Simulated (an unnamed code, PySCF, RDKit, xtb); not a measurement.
**CH2F2Si2: from the formula to a structure**

Only the formula CH2F2Si2 is given. Aim: find the structure of lowest free energy at 298.15 K, then its properties.

The funnel: GFN2-xTB relaxations, single points with a density functional, relaxations at r2SCAN-D4/def2-SVP, harmonic vibrations, and a last energy at a higher level. All values are calculated.

7 further runs of the same task are left out: 7 set aside as unsound or not needed.

### 1 Drawing up candidates

A program enumerates the bonding patterns with one Lewis structure each (two rings at most, one unusual centre or charged pair), with their diastereomers. O–O, O–halogen and N–halogen bonds and N–N–N chains are not drawn. That gives 67 candidates.

c036 F[SiH](F)C=[Si] (triplet); c051 C#[Si-](F)[SiH+]F; c069 FC[Si]#[Si]F; c109 F[Si]/C=[SiH]/F (triplet); c111 C=[Si]=[Si](F)F; c114 F/[SiH]=C(/F)[SiH]; c124 C#[Si][SiH](F)F; c148 F[Si@@H]1[C+]=[Si@@H-]1F; c162 F/C=[Si](\F)[SiH]; c181 F[SiH](F)C#[SiH]; c188 FC#[Si-](F)[SiH2+]; c197 F[Si]C(F)=[SiH2] (triplet); c200 F/[SiH]=C(\F)[SiH] (triplet); c206 FC1=[Si](F)[SiH2]1; c211 F[C@@H]1[SiH]=[Si]1F; c224 F[SiH2]C(F)=[Si] (triplet); c292 [C+]#[Si-](F)[SiH2]F; c302 FC(F)[Si]#[SiH]; c309 FC(F)=[SiH][SiH]; c353 FC(F)=[Si]=[SiH2]; c359 F[Si]1(F)C[Si]1 (triplet); c386 FC=[Si]=[SiH]F; c387 F/C=[SiH]\[Si]F; c393 F[Si]/C=[SiH]\F; c395 FC(F)=[SiH][SiH] (triplet); c396 F[Si](F)=C=[SiH2]; c403 F[Si]1(F)C[Si]1; c405 FC(F)[SiH]=[Si]; c454 F[Si]1(F)C=[SiH]1; c464 F/C=[Si](/F)[SiH] (triplet); c490 F/C=[SiH]/[Si]F; c499 F/C=[Si](\F)[SiH] (triplet); c538 F[C@H]1[Si][Si@@H]1F (triplet); c543 FC1=[SiH][Si@@H]1F; c550 F[SiH](F)C=[Si]; c558 F[Si](F)=C[SiH] (triplet); c569 F/C=[Si](/F)[SiH]; c582 [C+]#[SiH-][SiH](F)F; c619 F[SiH2]C(F)=[Si]; c626 FC#[Si][SiH2]F; and 27 more.

Candidates are built by distance geometry, with a force field where one applies, in up to four conformers (letters a to d). 16 starts with atoms placed at random are added, to find patterns that the rules miss.

### 2 First filter: tight binding

All 116 starts are relaxed the same way. One of them, c224a (enumerated, embedded by distance geometry and MMFF94), in full:

The input, start.xyz:

```xyz
7
c224a
C     -2.572725     0.061406    -0.000761
F     -1.857840    -2.224346     1.426092
F     -2.961636     1.298732     0.117362
Si    -1.444819    -0.697066     1.147450
Si    -3.125030    -0.913162    -1.483270
H     -0.041955    -0.700925     0.619279
H     -1.404022     0.047005     2.432199
```

Command:

```
$ xtb start.xyz --gfn 2 --opt --uhf 2
```

Standard output, shortened:

```text
* xtb version 6.7.1
[...]
          :  # basis functions                  34          :
[...]
          :  # electrons                        28          :
[...]
          :  Hamiltonian                  GFN2-xTB          :
[...]
          :  net charge                          0          :
          :  unpaired electrons                  2          :
[...]
   *** convergence criteria satisfied after 16 iterations ***
[...]
   *** GEOMETRY OPTIMIZATION CONVERGED AFTER 15 ITERATIONS ***
[...]
   *** convergence criteria satisfied after 3 iterations ***
[...]
         ::                     SUMMARY                     ::
         :::::::::::::::::::::::::::::::::::::::::::::::::::::
         :: total energy             -15.977795726807 Eh    ::
         :: gradient norm              0.000586023029 Eh/a0 ::
         :: HOMO-LUMO gap              0.582175053781 eV    ::
         ::.................................................::
         :: SCC energy               -16.041671333353 Eh    ::
         :: -> isotropic ES            0.030492434657 Eh    ::
         :: -> anisotropic ES         -0.002773346625 Eh    ::
         :: -> anisotropic XC         -0.006086793273 Eh    ::
         :: -> dispersion             -0.004890639406 Eh    ::
         :: repulsion energy           0.063875606546 Eh    ::
         :: add. restraining           0.000000000000 Eh    ::
         :: total charge              -0.000000000000 e     ::
         :::::::::::::::::::::::::::::::::::::::::::::::::::::
[...]
        15        1.0000           -0.2601783              -7.0798 (HOMO)
        16        0.0000           -0.2387838              -6.4976 (LUMO)
[...]
          | TOTAL ENERGY              -15.977795726807 Eh   |
          | GRADIENT NORM               0.000586023029 Eh/α |
          | HOMO-LUMO GAP               0.582175053781 eV   |
           -------------------------------------------------
[...]
```

### 3 What the search left

115 of the 116 relaxations converged; 41 ended on a minimum already found. 74 distinct structures remain, the lowest 22 here:

| label | start | SMILES after | spin | energy (kcal/mol) | note |
| --- | --- | --- | --- | --- | --- |
| c289 | random and drawn | F[SiH](F)C=[Si] | singlet | 0.0 |  |
| c550a | drawn | F[SiH](F)C=[Si] | singlet | 0.5 |  |
| c730a | drawn | F[SiH]=C=[SiH]F | singlet | 9.3 |  |
| c651a | drawn | F[SiH]=C=[SiH]F | singlet | 10.0 | bonds changed |
| c823a | drawn | C=[Si](F)[Si]F | singlet | 12.5 |  |
| c901b | drawn | F[Si]/C=[SiH]/F | singlet | 13.8 |  |
| c481 | random and drawn | [F][Si][CH2][Si][F] ‡ | singlet | 14.0 |  |
| c901a | drawn | F[Si]/C=[SiH]/F | singlet | 16.2 |  |
| c111a | drawn | [CH2][Si][Si]([F])[F] ‡ | singlet | 16.3 |  |
| c393b | drawn | F[Si]/C=[SiH]\F | singlet | 16.5 |  |
| c396a | drawn | F[Si](F)=C=[SiH2] | singlet | 16.6 |  |
| c900a | drawn | [F][Si][CH][SiH][F] ‡ | singlet | 18.2 | bonds changed |
| c181a | drawn | F[SiH](F)C#[SiH] | singlet | 20.2 |  |
| c403a | drawn | F[Si]1(F)C[Si]1 | singlet | 21.0 |  |
| c124a | drawn | C#[Si][SiH](F)F | singlet | 28.2 |  |
| c743a | drawn | F[Si]#C[SiH2]F | singlet | 31.0 |  |
| c971a | drawn | F[Si](F)=C[SiH] | singlet | 31.6 |  |
| c454a | drawn | F[Si]1(F)C=[SiH]1 | singlet | 36.5 |  |
| c710b | drawn | C=[Si](F)[Si]F | triplet | 42.9 |  |
| c619a | drawn | F[SiH2]C(F)=[Si] | singlet | 45.2 |  |
| c051a | drawn | [CH][Si]([F])[SiH][F] ‡ | singlet | 46.8 |  |
| c831 | random | [CH][SiH][Si]([F])[F] ‡ | singlet | 46.9 |  |

‡ marks the bonded skeleton alone, with all bonds drawn single: no Lewis structure was assigned that passes a check against the bond lengths.

GFN2-xTB has no spin polarisation, so it can't rank spin states and is rough for open shells.

### 4 Single points on the low minima

A choice of the minima (the low ones first, few conformers of a pattern, up to a cap) and the lowest that fell apart get a single point at r2SCAN-D4/def2-SVP on the tight-binding geometry, and one at HF/STO-3G for comparison. The lowest singlets are also tried as triplets at the same geometry (label ending in t). The first, c289:

The input, input.yaml:

```yaml
crystal:
  periodic: [false, false, false]
  atoms:
    - symbol: C
      position_ang: [-0.742610, 0.362073, -1.109801]
    - symbol: F
      position_ang: [1.218230, 1.043242, 0.742912]
    - symbol: F
      position_ang: [1.252406, -1.356991, 0.121578]
    - symbol: Si
      position_ang: [0.200113, -0.161601, 0.383908]
    - symbol: Si
      position_ang: [-0.310029, 1.861742, -1.956422]
    - symbol: H
      position_ang: [-0.452977, -0.533317, 1.622897]
    - symbol: H
      position_ang: [-1.550793, -0.278528, -1.437602]
basis:
  gaussian: {orbitals: def2-SVP}
scf: {lower_state_search: off}
hamiltonian: {xc: r2scan, dispersion: d4}
total_charge: 0
output: {orbitals: {seedname: orbitals}}
```

Command:

```
$ dft run input.yaml --threads 1 --pin off --max-ram 2610MiB --events-out events.jsonl --progress --plain --runs-dir runs
```

Standard output, shortened:

```text
Warning: RAYON_NUM_THREADS=1 ignored (pool sized by the plan → 1); use --threads N
Functional definition: r2SCAN
  name "r2SCAN"
[...]
962 factors; their error is unknown
[...]
mean field -22245.36484047 eV, -817.5020794374 hartree, gradient 8.4e-7 eV, S^2 0.000000; 0 other end points of the search recorded, 0 dependent functions left out
reference -22245.36484949 eV, -817.5020797688 hartree; 27, 27 occupied and 61, 61 virtual orbitals, 962 factors
Total energy: -22245.40771225 eV, -817.5036549463 hartree
Checks for a lower state left out: stability, starts, cluster_reference, orbital_swaps, neighbouring_geometries, increment
```

Wall time 0.98 s (1 thread of AMD EPYC 9R45 (Zen 5), shared host).

Relative energies in kcal/mol, each column from its lowest structure that stays in one piece:

| label | SMILES | spin | GFN2-xTB | HF/STO-3G | r2SCAN-D4/def2-SVP |
| --- | --- | --- | --- | --- | --- |
| c289 | F[SiH](F)C=[Si] | singlet | 0.0 | 19.5 | 0.0 |
| c550a | F[SiH](F)C=[Si] | singlet | 0.5 | 20.1 | 2.9 |
| c901b | F[Si]/C=[SiH]/F | singlet | 13.8 | 38.5 | 15.8 |
| c481 | [F][Si][CH2][Si][F] ‡ | singlet | 14.0 | 0.0 | 16.4 |
| c900a | [F][Si][CH][SiH][F] ‡ | singlet | 18.2 | 39.4 | 17.7 |
| c393b | F[Si]/C=[SiH]\F | singlet | 16.5 | 39.6 | 18.4 |
| c901a | F[Si]/C=[SiH]/F | singlet | 16.2 | 42.6 | 19.0 |
| c403a | F[Si]1(F)C[Si]1 | singlet | 21.0 | 23.3 | 23.7 |
| c823a | C=[Si](F)[Si]F | singlet | 12.5 | 52.8 | 36.4 |
| c651a | F[SiH]=C=[SiH]F | singlet | 10.0 | 119.6 | 43.2 |
| c396a | F[Si](F)=C=[SiH2] | singlet | 16.6 | 116.5 | 46.2 |
| c730a | F[SiH]=C=[SiH]F | singlet | 9.3 | 123.6 | 46.4 |
| c289t | F[SiH](F)C=[Si] | triplet | – | – | 47.1 |
| c181a | F[SiH](F)C#[SiH] | singlet | 20.2 | 105.3 | 48.3 |
| c710b | C=[Si](F)[Si]F | triplet | 42.9 | 57.5 | 56.4 |
| c111a | [CH2][Si][Si]([F])[F] ‡ | singlet | 16.3 | 78.8 | 59.0 |
| c124a | C#[Si][SiH](F)F | singlet | 28.2 | 108.3 | 60.6 |
| c901bt | F[Si]/C=[SiH]/F | triplet | – | – | 61.9 |
| c143 | [FH].[F][SiH][C][Si] ‡ | singlet | 70.3 | 144.6 | 80.4 |

‡ marks the bonded skeleton alone, with all bonds drawn single: no Lewis structure was assigned that passes a check against the bond lengths.

### 5 A second chance for lost patterns

Some ordinary bonding patterns rearranged or fell apart under GFN2-xTB. Their starts are relaxed at r2SCAN-D4/def2-SVP instead (label ending in r). The first, c543ar:

The input, input.yaml:

```yaml
crystal:
  periodic: [false, false, false]
  atoms:
    - {symbol: C, position_ang: [-2.167528, -0.433062, 1.427101]}
    - {symbol: F, position_ang: [-2.614098, -0.039868, 2.666899]}
    - {symbol: F, position_ang: [-1.940218, 0.898854, -0.952261]}
    - {symbol: Si, position_ang: [-0.855117, -1.489979, 1.234557]}
    - {symbol: Si, position_ang: [-2.885568, -0.061965, -0.036756]}
    - {symbol: H, position_ang: [0.385767, -0.818933, 0.616473]}
    - {symbol: H, position_ang: [-3.294207, -1.220726, -0.845349]}
basis:
  gaussian:
    orbitals: def2-SVP
hamiltonian:
  xc: r2scan
  dispersion: d4
scf:
  lower_state_search: off
relax:
  f_tol: 0.01
output:
  orbitals: {seedname: orbitals}
```

Command:

```
$ dft run input.yaml --threads 1 --pin off --max-ram 2610MiB --events-out events.jsonl --progress --plain --runs-dir runs
```

Standard output, shortened:

```text
Warning: RAYON_NUM_THREADS=1 ignored (pool sized by the plan → 1); use --threads N
[...]
[... 2 set-up lines as earlier in the session ...]
[...]
962 factors; their error is unknown
[...]
mean field -22239.96705730 eV, -817.3037145647 hartree, gradient 4.2e-6 eV, S^2 0.000000; 0 other end points of the search recorded, 0 dependent functions left out
[...]
reference -22239.96706606 eV, -817.3037148868 hartree; 27, 27 occupied and 61, 61 virtual orbitals, 962 factors
[...]
Atom 3 at    -0.481944    -1.194077     1.664675 Å, force    -0.004330     0.001557    -0.006229 eV/Å
Atom 4 at    -2.180125    -0.319122    -0.070622 Å, force    -0.000512     0.007746    -0.006370 eV/Å
Atom 5 at    -0.761093    -1.076321    -0.053830 Å, force     0.007774    -0.004075     0.005422 eV/Å
Atom 6 at    -3.011005    -1.138270    -0.985352 Å, force    -0.003966    -0.002801     0.000025 eV/Å
Dipole moment:    -0.019263    -0.227274    -0.164399 e Å
Checks for a lower state left out: stability, starts, cluster_reference, orbital_swaps, neighbouring_geometries, increment
```

Run time: 19 s. Hardware: 1 thread of AMD EPYC 9R45 (Zen 5), shared host.

Energies at r2SCAN-D4/def2-SVP after that relaxation, from the lowest structure of the screen (which was not relaxed at this level):

| label | SMILES | spin | energy (kcal/mol) |
| --- | --- | --- | --- |
| c543ar | [F][C]1[Si][H][SiH]1[F] ‡ | singlet | 55.9 |
| c785ar | [F][C]1([F])[Si]2[H][SiH]21 ‡ | singlet | 107.9 |

‡ marks the bonded skeleton alone, with all bonds drawn single: no Lewis structure was assigned that passes a check against the bond lengths.

### 6 Third filter: density-functional geometries

6 candidates are relaxed at r2SCAN-D4/def2-SVP (chosen among the lowest in one piece). The first, c289:

The input, input.yaml:

```yaml
crystal:
  periodic: [false, false, false]
  atoms:
    - {symbol: C, position_ang: [-0.742610, 0.362073, -1.109801]}
    - {symbol: F, position_ang: [1.218230, 1.043242, 0.742912]}
    - {symbol: F, position_ang: [1.252406, -1.356991, 0.121578]}
    - {symbol: Si, position_ang: [0.200113, -0.161601, 0.383908]}
    - {symbol: Si, position_ang: [-0.310029, 1.861742, -1.956422]}
    - {symbol: H, position_ang: [-0.452977, -0.533317, 1.622897]}
    - {symbol: H, position_ang: [-1.550793, -0.278528, -1.437602]}
basis:
  gaussian:
    orbitals: def2-SVP
hamiltonian:
  xc: r2scan
  dispersion: d4
scf:
  lower_state_search: off
relax:
  f_tol: 0.003
```

Command:

```
$ dft run input.yaml --threads 1 --pin off --max-ram 2610MiB --events-out events.jsonl --progress --plain --runs-dir runs
```

Standard output, shortened:

```text
Warning: RAYON_NUM_THREADS=1 ignored (pool sized by the plan → 1); use --threads N
[...]
[... 2 set-up lines as earlier in the session ...]
[...]
962 factors; their error is unknown
[...]
mean field -22245.36484038 eV, -817.5020794342 hartree, gradient 6.9e-6 eV, S^2 0.000000; 0 other end points of the search recorded, 0 dependent functions left out
[...]
reference -22245.36484940 eV, -817.5020797656 hartree; 27, 27 occupied and 61, 61 virtual orbitals, 962 factors
[...]
Atom 3 at     0.205558    -0.180810     0.341682 Å, force    -0.002525     0.002813    -0.001974 eV/Å
Atom 4 at    -0.225510     1.865456    -1.579317 Å, force     0.000033    -0.000674     0.000718 eV/Å
Atom 5 at    -0.471956    -0.409747     1.636996 Å, force    -0.000660     0.000515    -0.000061 eV/Å
Atom 6 at    -1.525455    -0.355164    -1.563324 Å, force     0.000244     0.000651     0.000333 eV/Å
Dipole moment:    -0.389530     0.103058    -0.166474 e Å
Checks for a lower state left out: stability, starts, cluster_reference, orbital_swaps, neighbouring_geometries, increment
```

It took 14 s on 1 thread of AMD EPYC 9R45 (Zen 5), shared host.

Energy change by step (eV): 0.0000, -0.1235, -0.1507, -0.1568, -0.1637, -0.1661, -0.1687, -0.1698, -0.1703, -0.1704, -0.1704.

After the run. Bond lengths: C1–Si4 1.809 Å, F2–Si4 1.655 Å, F3–Si4 1.618 Å, C1–Si5 1.728 Å, Si4–H6 1.480 Å, C1–H7 1.097 Å. Angles: C1–Si4–F2 100.3°, C1–Si4–F3 115.9°, F2–Si4–F3 105.6°, Si4–C1–Si5 106.8°, C1–Si4–H6 120.1°, F2–Si4–H6 107.9°, F3–Si4–H6 105.9°, Si4–C1–H7 123.3°, Si5–C1–H7 129.9°.

### 7 Ranking at r2SCAN-D4/def2-SVP

| label | spin | r2SCAN-D4/def2-SVP (kcal/mol) | r2SCAN-D4/def2-SVP, relaxed (kcal/mol) | time | note |
| --- | --- | --- | --- | --- | --- |
| c550a | singlet | 2.9 | 0.0 | 27 s | same minimum as c289 |
| c289 | singlet | 0.0 | 0.0 | 14 s |  |
| c901b | singlet | 15.8 | 16.6 | 12 s |  |
| c481 | singlet | 16.4 | 18.4 | 18 s |  |
| c900a | singlet | 17.7 | 18.5 | 13 s |  |
| c393b | singlet | 18.4 | 19.6 | 14 s |  |

c550a: Bond lengths: C1–Si4 1.809 Å, F2–Si4 1.655 Å, F3–Si4 1.618 Å, C1–Si5 1.728 Å, Si4–H6 1.480 Å, C1–H7 1.097 Å. Angles: C1–Si4–F2 100.2°, C1–Si4–F3 115.9°, F2–Si4–F3 105.6°, Si4–C1–Si5 106.8°, C1–Si4–H6 120.1°, F2–Si4–H6 107.9°, F3–Si4–H6 105.9°, Si4–C1–H7 123.3°, Si5–C1–H7 129.9°.

c289: Bond lengths: C1–Si4 1.809 Å, F2–Si4 1.655 Å, F3–Si4 1.618 Å, C1–Si5 1.728 Å, Si4–H6 1.480 Å, C1–H7 1.097 Å. Angles: C1–Si4–F2 100.3°, C1–Si4–F3 115.9°, F2–Si4–F3 105.6°, Si4–C1–Si5 106.8°, C1–Si4–H6 120.1°, F2–Si4–H6 107.9°, F3–Si4–H6 105.9°, Si4–C1–H7 123.3°, Si5–C1–H7 129.9°.

c901b: Bond lengths: C1–Si4 1.848 Å, F2–Si4 1.666 Å, C1–Si5 1.712 Å, F3–Si5 1.618 Å, C1–H6 1.098 Å, Si5–H7 1.472 Å. Angles: C1–Si4–F2 99.1°, Si4–C1–Si5 120.7°, C1–Si5–F3 125.2°, Si4–C1–H6 119.0°, Si5–C1–H6 120.2°, C1–Si5–H7 128.2°, F3–Si5–H7 106.7°.

c481: Bond lengths: C1–Si4 1.903 Å, F2–Si4 1.672 Å, C1–Si5 1.903 Å, F3–Si5 1.672 Å, C1–H6 1.107 Å, C1–H7 1.107 Å. Angles: C1–Si4–F2 94.4°, Si4–C1–Si5 101.6°, C1–Si5–F3 94.4°, Si4–C1–H6 113.5°, Si4–C1–H7 109.9°, Si5–C1–H6 109.9°, Si5–C1–H7 113.5°, H6–C1–H7 108.5°.

### 8 Are they minima? Harmonic frequencies

The lowest few in one piece go on as finalists (c900a, c393b drop out). Harmonic vibrations at r2SCAN-D4/def2-SVP test each finalist and give the zero-point energy and the thermal terms. The first, c289:

The input, input.yaml:

```yaml
crystal:
  periodic: [false, false, false]
  atoms:
    - symbol: C
      position_ang: [-0.757020, 0.288121, -1.116757]
    - symbol: F
      position_ang: [1.168741, 1.155094, 0.500946]
    - symbol: F
      position_ang: [1.219982, -1.426330, 0.147244]
    - symbol: Si
      position_ang: [0.205558, -0.180810, 0.341682]
    - symbol: Si
      position_ang: [-0.225510, 1.865456, -1.579317]
    - symbol: H
      position_ang: [-0.471956, -0.409747, 1.636996]
    - symbol: H
      position_ang: [-1.525455, -0.355164, -1.563324]
basis:
  gaussian: {orbitals: def2-SVP}
phonons: {}
hamiltonian: {xc: {name: r2SCAN}, dispersion: d4}
scf: {lower_state_search: off}
```

Command:

```
$ dft run input.yaml --threads 1 --pin off --max-ram 2610MiB --events-out events.jsonl --progress --plain --runs-dir runs
```

Standard output, shortened:

```text
Warning: RAYON_NUM_THREADS=1 ignored (pool sized by the plan → 1); use --threads N
[... 2 set-up lines as earlier in the session ...]
[...]
962 factors; their error is unknown
[...]
mean field -22245.53624798 eV, -817.5083785472 hartree, gradient 2.8e-6 eV, S^2 0.000000; 0 other end points of the search recorded, 0 dependent functions left out
[...]
reference -22245.53625702 eV, -817.5083788794 hartree; 27, 27 occupied and 61, 61 virtual orbitals, 962 factors
[...]
Atom 5 at    -0.471956    -0.409747     1.636996 Å, force    -0.000645     0.000568    -0.000083 eV/Å
Atom 6 at    -1.525455    -0.355164    -1.563324 Å, force     0.000249     0.000638     0.000358 eV/Å
Dipole moment:    -0.389530     0.103054    -0.166475 e Å
Vibrations: 61.64 110.24 251.27 311.61 399.34 579.78 731.94 762.16 783.28 851.64 862.28 937.73 1050.97 2294.98 3190.58 cm⁻¹, zero-point energy 0.817021 eV
Checks for a lower state left out: stability, starts, cluster_reference, orbital_swaps, neighbouring_geometries, increment
```

Run time: 46 s. Hardware: 1 thread of AMD EPYC 9R45 (Zen 5), shared host.

### 9 Zero-point energy and free-energy terms

At 298.15 K and 1 atm, ideal gas, rigid rotor and harmonic oscillator:

| label | SMILES | spin | point group | lowest mode (cm⁻¹) | zero-point (kcal/mol) | G − E (kcal/mol) |
| --- | --- | --- | --- | --- | --- | --- |
| c289 | F[SiH](F)C=[Si] | singlet | C1 | 62 | 18.8 | -1.0 |
| c901b | F[Si]/C=[SiH]/F | singlet | Cs | 92 | 18.5 | -1.2 |
| c481 | [F][Si][CH2][Si][F] ‡ | singlet | C2 | 42 | 19.1 | -1.1 |

Chiral structures get −RT ln 2 for their mirror image.

‡ marks the bonded skeleton alone, with all bonds drawn single: no Lewis structure was assigned that passes a check against the bond lengths.

### 10 The final energy

Each finalist gets a single point at CCSD(T)/def2-SVP + MP2/def2-TZVPP - MP2/def2-SVP.

c289, CCSD(T)/def2-SVP:

The input, input.yaml:

```yaml
crystal:
  periodic: [false, false, false]
  atoms:
    - {symbol: C, position_ang: [-0.757020, 0.288121, -1.116757]}
    - {symbol: F, position_ang: [1.168741, 1.155094, 0.500946]}
    - {symbol: F, position_ang: [1.219982, -1.426330, 0.147244]}
    - {symbol: Si, position_ang: [0.205558, -0.180810, 0.341682]}
    - {symbol: Si, position_ang: [-0.225510, 1.865456, -1.579317]}
    - {symbol: H, position_ang: [-0.471956, -0.409747, 1.636996]}
    - {symbol: H, position_ang: [-1.525455, -0.355164, -1.563324]}
basis:
  gaussian:
    orbitals: def2-SVP
correlation:
  method: ccsd_t
  frozen_orbitals: {H: 0, C: 1, F: 1, Si: 5}
```

Command:

```
$ dft run input.yaml --threads 1 --pin off --max-ram 2610MiB --events-out events.jsonl --progress --plain --runs-dir runs
```

Standard output, shortened:

```text
Warning: RAYON_NUM_THREADS=1 ignored (pool sized by the plan → 1); use --threads N
Functional definition: HF
  name "HF"
[...]
836 factors; integrals over basis functions are off by at most 1.0e-3 eV
[...]
mean field -22189.88952867 eV, -815.4633993312 hartree, gradient 1.4e-6 eV, S^2 0.000000; 0 other end points of the search recorded, 0 dependent functions left out
13 core orbitals not correlated: weight in the atoms' cores, before any rotation towards them, 1.000 or more for the frozen orbitals, at most 0.000 for the correlated occupied ones
reference -22189.88952867 eV, -815.4633993312 hartree; 14, 14 occupied and 61, 61 virtual orbitals, 836 factors
second order -18.19798558 eV of doubles, -0.00000000 eV of singles
cycle   1  -18.47599584 eV  change   -2.8e-1 eV  update   1.1e-1
[...]
cycle  10  -19.09537584 eV  change   -2.8e-5 eV  update   2.8e-5
perturbative correction -0.50019554 eV, -0.0183818471 hartree
Total energy: -22209.48510005 eV, -816.1835232973 hartree
```

It took 3.3 s on 1 thread of AMD EPYC 9R45 (Zen 5), shared host.

### 11 c289 at MP2/def2-TZVPP

input.yaml, as its differences from that of step 10:

```diff
@@ -1 +1,4 @@
+basis:
+  gaussian:
+    orbitals: def2-TZVPP
 crystal:
@@ -10,7 +13,4 @@
     - {symbol: H, position_ang: [-1.525455, -0.355164, -1.563324]}
-basis:
-  gaussian:
-    orbitals: def2-SVP
 correlation:
-  method: ccsd_t
+  method: mp2
   frozen_orbitals: {H: 0, C: 1, F: 1, Si: 5}
```

Command:

```
$ dft run input.yaml --threads 1 --pin off --max-ram 2610MiB --events-out events.jsonl --progress --plain --runs-dir runs
```

Standard output, shortened:

```text
Warning: RAYON_NUM_THREADS=1 ignored (pool sized by the plan → 1); use --threads N
[... 2 set-up lines as earlier in the session ...]
[...]
1253 factors; integrals over basis functions are off by at most 8.4e-4 eV
[...]
mean field -22203.86987028 eV, -815.9771674093 hartree, gradient 2.6e-6 eV, S^2 0.000000; 0 other end points of the search recorded, 0 dependent functions left out
13 core orbitals not correlated: weight in the atoms' cores, before any rotation towards them, 1.000 or more for the frozen orbitals, at most 0.000 for the correlated occupied ones
reference -22203.86987028 eV, -815.9771674093 hartree; 14, 14 occupied and 178, 178 virtual orbitals, 1253 factors
second order -23.64790745 eV of doubles, -0.00000000 eV of singles
Total energy: -22227.51777773 eV, -816.8462119788 hartree
```

Wall time 3.3 s (1 thread of AMD EPYC 9R45 (Zen 5), shared host).

[end of part 1 of 2]
